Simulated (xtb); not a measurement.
# C2H2AlF (SMILES FC#[C][AlH2]) at GFN-FF

Aim: the energy change on altering one bond length of C2H2AlF at GFN-FF, from 2 runs. 

The calculation is run with xtb 6.7.1 later snapshot.

14 further runs of the same task are left out: 14 set aside as unsound or not needed.

## 1. Starting point

The species is C2H2AlF (6 atoms), meant as a singlet with charge 0. As SMILES, `FC#[C][AlH2]`. Geometry: a GFN2-xTB relaxation, a rough one for these elements and not checked as a minimum.

Bond lengths: F1–C2 1.285 Å, C2–C3 1.213 Å, C3–Al4 1.946 Å, Al4–H5 1.545 Å, Al4–H6 1.545 Å. Angles: F1–C2–C3 179.9°, C2–C3–Al4 179.9°, C3–Al4–H5 121.7°, C3–Al4–H6 121.7°, H5–Al4–H6 116.6°.

## 2. Energy and forces at GFN-FF

Contents of input.xyz:

```xyz
6

F      2.41036     1.73633     0.96428
C      1.41710     1.02446     0.56635
C      0.48133     0.35004     0.19089
Al    -1.01932    -0.73487    -0.40773
H     -1.16187    -1.18192    -1.88007
H     -2.12760    -1.19404     0.56627
```

Run with:

```sh
$ xtb input.xyz --gfnff --grad > run.log
```

The program printed:

```text
* xtb version 6.7.1
[...]
         ::                     SUMMARY                     ::
         :::::::::::::::::::::::::::::::::::::::::::::::::::::
         :: total energy              -0.833993473320 Eh    ::
         :: gradient norm              0.040395339128 Eh/a0 ::
         ::.................................................::
         :: bond energy               -0.852965309160 Eh    ::
         :: angle energy               0.000015045204 Eh    ::
         :: torsion energy             0.000000000000 Eh    ::
         :: repulsion energy           0.044356560309 Eh    ::
         :: electrostat energy        -0.024040122988 Eh    ::
         :: dispersion energy         -0.001711419701 Eh    ::
         :: HB energy                  0.000000000000 Eh    ::
         :: XB energy                  0.000000000000 Eh    ::
         :: bonded atm energy          0.000351773016 Eh    ::
         :: external energy            0.000000000000 Eh    ::
         :: add. restraining           0.000000000000 Eh    ::
         :: total charge              -0.000000000000 e     ::
[...]
molecular dipole:
                 x           y           z       tot (Debye)
 q only:       -1.357      -0.977      -0.543       4.469
           -------------------------------------------------
          | TOTAL ENERGY               -0.833993473320 Eh   |
          | GRADIENT NORM               0.040395339128 Eh/α |
           -------------------------------------------------
########################################################################
[WARNING] Runtime exception occurred
-1- gfnff_setup: Could not read topology file.
########################################################################
[...]
```

Standard error:

```text
normal termination of xtb
```

It took 0.013 s on 1 thread of Arm Neoverse V1, shared host.

## 3. The distorted shape, same level

Contents of input.xyz:

```xyz
6

F      2.742826     1.874074     0.672096
C      1.749566     1.162204     0.274166
C      0.813796     0.487784    -0.101294
Al    -0.686854    -0.597126    -0.699914
H     -0.829404    -1.044176    -2.172254
H     -2.127600    -1.194040     0.566270
```

Run with:

```sh
$ xtb input.xyz --grad --gff --chrg 0 | tee xtb.out
```

The program printed:

```text
* xtb version 6.7.1
[...]
         ::                     SUMMARY                     ::
         :::::::::::::::::::::::::::::::::::::::::::::::::::::
         :: total energy              -0.811759158312 Eh    ::
         :: gradient norm              0.074850639690 Eh/a0 ::
         ::.................................................::
         :: bond energy               -0.828508686285 Eh    ::
         :: angle energy               0.000008646991 Eh    ::
         :: torsion energy             0.000000000000 Eh    ::
         :: repulsion energy           0.042131585122 Eh    ::
         :: electrostat energy        -0.023763560656 Eh    ::
         :: dispersion energy         -0.001977141969 Eh    ::
         :: HB energy                  0.000000000000 Eh    ::
         :: XB energy                  0.000000000000 Eh    ::
         :: bonded atm energy          0.000349998486 Eh    ::
         :: external energy            0.000000000000 Eh    ::
         :: add. restraining           0.000000000000 Eh    ::
         :: total charge               0.000000000000 e     ::
[...]
molecular dipole:
                 x           y           z       tot (Debye)
 q only:       -1.404      -1.000      -0.516       4.573
           -------------------------------------------------
          | TOTAL ENERGY               -0.811759158312 Eh   |
          | GRADIENT NORM               0.074850639690 Eh/α |
           -------------------------------------------------
########################################################################
[WARNING] Runtime exception occurred
-1- gfnff_setup: Could not read topology file.
########################################################################
[...]
```

Standard error:

```text
normal termination of xtb
```

Wall time 0.013 s (1 thread of Arm Neoverse V1, shared host).

## 4. Summary of results

Level: GFN-FF.

| quantity | value |
| --- | --- |
| first shape: steric energy (arbitrary zero) | -0.83399 Eh |
| first shape: dipole moment (from atomic charges) | 4.47 D |
| first shape: dispersion energy | -4.49 kJ/mol |
| first shape: largest force on an atom | 1.338 eV/Å |
| distorted shape: steric energy (arbitrary zero) | -0.81176 Eh |
| distorted shape: dipole moment (from atomic charges) | 4.57 D |
| distorted shape: dispersion energy | -5.19 kJ/mol |
| distorted shape: largest force on an atom | 2.563 eV/Å |
| energy change with the Al4–H6 bond stretched from 1.545 to 2.009 Å | 0.605 eV |

What this shows: With the Al4–H6 bond stretched from 1.545 to 2.009 Å the energy rises by 0.61 eV (58.4 kJ/mol). The first shape isn't relaxed at this level, so the change isn't measured from a minimum. The largest force (first shape) is 1.34 eV/Å: the shape isn't a stationary point for this species at this level.
